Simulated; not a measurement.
# Li3YBi2: the cost of one run

Computed with an electronic-structure code (DFT PBEsol, scalar-relativistic, plane waves, PAW, unless a step's input says otherwise).

1 further run of the same task is left out (it didn't finish).

### Step 1. Starting point

The structure is trigonal, space group P-3m1 (No. 164). Conventional cell: a = 4.638 Å, b = 4.638 Å, c = 7.324 Å, α = 90.00°, β = 90.00°, γ = 120.00°. Li (site symmetry 3m) is surrounded by 4 Bi at 2.78 to 2.94 Å and 3 Li at 2.89 Å. Li (site symmetry -3m) is surrounded by 6 Li at 2.89 Å and 6 Bi at 3.25 Å. Around Y (site symmetry -3m) lie 6 Bi at 3.23 Å and 8 Li at 3.66 to 3.71 Å. Around Bi (site symmetry 3m) lie 4 Li at 2.78 to 2.94 Å.

Structure file:

```xyz
6
Lattice="4.6380 0.0000 0.0000 -2.3190 4.0166 0.0000 0.0000 0.0000 7.3243" Properties=species:S:1:pos:R:3 pbc="T T T"
Li    2.3190    1.3389    2.5704
Li    0.0000    2.6778    4.7539
Li    0.0000    0.0000    3.6622
Y     0.0000    0.0000    0.0000
Bi    2.3190    1.3389    5.5122
Bi    0.0000    2.6778    1.8121
```

The structure comes from the Materials Project (structure only).

### Step 2. A distortion of lower symmetry

Against the listed cell: strain xx, yy, zz, yz, xz, xy = -2.2, +0.1, -1.2, -0.2, -0.4, -2.0 %; atoms moved by 0.15 Å root mean square, at most 0.20 Å.

Contents of input.yaml:

```yaml
crystal:
  lattice:
    - [4.5336492954, -0.0927600879, -0.0197115187]
    - [-2.3471572402, 4.06541965, 1.50167e-05]
    - [-0.0311283797, -0.0179445953, 7.2387765159]
  atoms:
    - { symbol: Li, position: [0.635034748, 0.317517374, 0.3427507462] }
    - { symbol: Li, position: [0.3760178874, 0.6880089437, 0.6541453288] }
    - { symbol: Li, position: [-0.01059723, -0.005298615, 0.4898573693] }
    - { symbol: "Y", position: [0.0120977233, 0.0060488617, 0.0090879309] }
    - { symbol: Bi, position: [0.6679807423, 0.3339903712, 0.7796115088] }
    - { symbol: Bi, position: [0.319466129, 0.6597330645, 0.224547116] }
basis:
  ecutwfc: 420
kpoints:
  mp_grid: { grid: [8, 8, 4] }
hamiltonian:
  xc: pbesol
scf:
  occupations: { method: gaussian, width: 0.1 }
output:
  forces: true
  stress: true
  eigenvalues: true
  populations: true
```

Command:

```sh
$ dft run input.yaml --threads 1 --pin off --max-ram 1331MiB --backend cpu --events-out ev --progress --plain --runs-dir out
```

**Question.** How long does this run take on 1 thread of an x86-64 CPU, shared host, and how much memory does it need?

About 38 s, with a peak of 0.7 GiB.
